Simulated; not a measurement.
# Zr3Ge4S4: the cost of one run

Program: an electronic-structure code. Level of theory: DFT PBE, scalar-relativistic, plane waves, PAW. These are calculated values, not measurements.

### 1 The system as given

Conventional cell: a = 3.648 Å, b = 3.648 Å, c = 8.095 Å, α = 90.00°, β = 90.00°, γ = 90.00°. Around Zr (site symmetry 4mm) lie 5 S at 2.71 to 2.79 Å and 4 Ge at 2.88 Å. Ge (site symmetry -4m2) has 4 Ge at 2.58 Å and 4 Zr at 2.88 Å as nearest neighbours. S (site symmetry 4mm) has 5 Zr at 2.71 to 2.79 Å as nearest neighbours.

Coordinates:

```
CELL_PARAMETERS angstrom
3.64814 0.00000 0.00000
0.00000 3.64814 0.00000
0.00000 0.00000 8.09456
ATOMIC_POSITIONS crystal
Zr 0.00000 0.50000 0.27611
Zr 0.50000 0.00000 0.72389
Ge 0.00000 0.00000 0.00000
Ge 0.50000 0.50000 0.00000
S 0.00000 0.50000 0.62087
S 0.50000 0.00000 0.37913
```

This cell was relaxed beforehand with the same method: volume 17.96 Å³/atom, gap on the mesh none (metal).

Reference energy of this cell: -18768.7329 eV (6 atoms, 10×10×6 mesh, zero smearing).

### 2 Next cell: 2 of 8 Zr atoms taken out at random

From a supercell with 8 Zr sites, 2 are emptied at random; the cell stays neutral and all atoms are shaken by 0.02 Å.

The cell holds 6 Zr, 8 Ge, 8 S: a = 7.296 Å, b = 7.296 Å, c = 8.095 Å, α = 90.00°, β = 90.00°, γ = 90.00°.

### 3 Relaxation without symmetry, coarse mesh

Cell and atoms move without symmetry, on a coarse mesh with loose thresholds.

input.yaml reads:

```yaml
crystal:
  lattice:
    - [0.0, -7.2962845394, 0.0]
    - [7.2962845394, 0.0, 0.0]
    - [0.0, 0.0, 8.0945584009]
  atoms:
    - { symbol: Zr, position: [0.2460637935, 0.000121579, 0.2759059425] }
    - { symbol: Zr, position: [0.7527901169, 0.0037386944, 0.2771364972] }
    - { symbol: Zr, position: [0.2513997222, 0.4977207376, 0.2815251719] }
    - { symbol: Zr, position: [0.7499783886, 0.4993440165, 0.2766858339] }
    - { symbol: Zr, position: [0.5048510563, 0.2498323877, 0.7247741119] }
    - { symbol: Zr, position: [0.0011083466, 0.749185567, 0.7284927399] }
    - { symbol: Ge, position: [0.9991180454, 0.0026652604, 0.9979203559] }
    - { symbol: Ge, position: [0.503681706, 0.9958177448, 0.0011768048] }
    - { symbol: Ge, position: [0.0033422215, 0.5049294282, 0.0010245587] }
    - { symbol: Ge, position: [0.5035059909, 0.4981661831, 0.0040265103] }
    - { symbol: Ge, position: [0.2505046532, 0.2497480054, 0.9987911263] }
    - { symbol: Ge, position: [0.7566203959, 0.2498567256, 0.9979649365] }
    - { symbol: Ge, position: [0.2525448131, 0.7485223402, 0.9980160748] }
    - { symbol: Ge, position: [0.7483733335, 0.7471216539, 0.9980877395] }
    - { symbol: S, position: [0.2534641502, 0.5014597788, 0.622679648] }
    - { symbol: S, position: [0.7494163061, 0.5008208882, 0.6168336031] }
    - { symbol: S, position: [0.2475474344, 7.59208e-05, 0.6207343931] }
    - { symbol: S, position: [0.7473342322, 0.9997201887, 0.6204775174] }
    - { symbol: S, position: [0.0028456558, 0.2494705365, 0.3746838461] }
    - { symbol: S, position: [0.5000272848, 0.2473393984, 0.3776335911] }
    - { symbol: S, position: [0.9959679537, 0.7511083287, 0.374768339] }
    - { symbol: S, position: [0.4968910125, 0.748419215, 0.3800670805] }
  symmetry: { detect: false }
basis:
  ecutwfc: 420
kpoints:
  mp_grid: { grid: [2, 2, 2], shift: [0.5, 0.5, 0.5] }
hamiltonian:
  xc: pbe
scf:
  occupations: { method: gaussian, width: 0.1 }
  lower_state_search: "off"
output:
  forces: true
  stress: true
  eigenvalues: true
relax:
  adjacent_minimum: "off"
  f_tol: 0.04
  max_steps: 50
  cell: { stress_tol: 0.3 }
```

Run with:

```sh
dft run input.yaml --threads 4 --pin off --max-ram 9216MiB --backend cpu --events-out ev --progress --plain --runs-dir out
```

**Question.** How long does this run take on 4 threads of Intel Xeon Platinum 8259CL at 2.50GHz (Skylake/Cascade Lake), shared host, and how much memory does it need?

About 85 s, with a peak of 1.6 GiB.
